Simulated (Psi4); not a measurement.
# HOI (hypoiodous acid): CCSD(T)/def2-SV(P) (core potential)

Wanted: the energy of HOI (hypoiodous acid). 

The calculation is run with Psi4 1.11.

5 further runs of the same task are left out: 1 that didn't finish, 4 set aside as unsound or not needed.

## 1. The molecule

The species is HOI (3 atoms), meant as a singlet with charge 0. SMILES: `OI`. The shape is that of a GFN2-xTB optimisation.

Bond lengths: O1–I2 1.964 Å, O1–H3 0.960 Å. Angles: I2–O1–H3 107.4°.

## 2. The energy at CCSD(T)/def2-SV(P) (core potential)

input.in reads:

```
memory 1.6 GB

molecule system {
  O     -0.369370    -0.455690    -0.248440
  I      1.250560     0.124650     0.698370
  H     -0.881190     0.331040    -0.449930
  no_reorient
  no_com
}

set {
  basis def2-SV(P)
  scf_type pk
  num_frozen_docc 5
  print 2
}

energy_value = energy("ccsd(t)")
print_variables()
```

Run with:

```
$ psi4 -n 1 input.in input.out
```

input.out:

```text
[...]
    !!!  WARNING: ECP capability is in beta. Please check occupations closely.  !!!
[...]
  Running in c1 symmetry.
[...]
  Nuclear repulsion =   63.740811095517451
[...]
  Multiplicity = 1
[...]
  Nalpha       = 17
  Nbeta        = 17
[...]
      Number of basis functions:        42
[...]
   @RHF iter   1:  -371.86295186956420   -3.73774e+00   1.08355e-02 DIIS/ADIIS
[...]
   @RHF iter  14:  -371.97115299069276   -2.10321e-12   3.64321e-09 DIIS
[...]
    Orbital Energies [Eh]
    ---------------------
    Doubly Occupied:
       1A    -20.589047     2A     -7.772706     3A     -5.633205
       4A     -5.614864     5A     -5.614341     6A     -2.329962
       7A     -2.321596     8A     -2.321108     9A     -2.301910
      10A     -2.301909    11A     -1.332164    12A     -0.895475
      13A     -0.674355    14A     -0.558293    15A     -0.535188
      16A     -0.384703    17A     -0.371982
[...]
  @RHF Final Energy:  -371.97115299069276
   => Energetics <=
    Nuclear Repulsion Energy =             63.7408110955174507
    One-Electron Energy =                -748.3183139960329981
    Two-Electron Energy =                 312.6063499098228249
    Total Energy =                       -371.9711529906927581
[...]
 Multipole Moments:
 ------------------------------------------------------------------------------------
     Multipole            Electronic (a.u.)      Nuclear  (a.u.)        Total (a.u.)
 ------------------------------------------------------------------------------------
 L = 1.  Multiply by 2.5417464519 to convert [e a0] to [Debye]
 Dipole X            :        -51.7143123           51.8311247            0.1168124
 Dipole Y            :          1.1066396           -0.3746004            0.7320392
 Dipole Z            :        -28.2493341           28.3870879            0.1377538
 Magnitude           :                                                    0.7539911
[...]
      * MP2 total energy                      = -372.275961501346501
[...]
      * CCSD total energy                     = -372.289545449678883
[...]
      * CCSD(T) total energy                  = -372.296303381623886
[...]
```

Run time: 8.1 s. Hardware: 1 thread of Intel Xeon Platinum 8259CL at 2.50GHz (Skylake/Cascade Lake), shared host; peak memory 0.21 GiB.

## 3. Summary of results

Level: CCSD(T)/def2-SV(P) (core potential), 5 core orbitals frozen.

| quantity | value |
| --- | --- |
| total energy | -372.29630 Eh |
| HOMO energy (Hartree–Fock orbitals) | -10.12 eV |
| LUMO energy (Hartree–Fock orbitals) | 1.38 eV |
| HOMO–LUMO gap (Hartree–Fock orbitals) | 11.50 eV |
| correlation energy (5 core orbitals frozen) | -325.2 mEh |
| (T) correction | -6.76 mEh |
| T1 diagnostic | 0.009 |

The triples make up 2.1 % of the correlation energy.
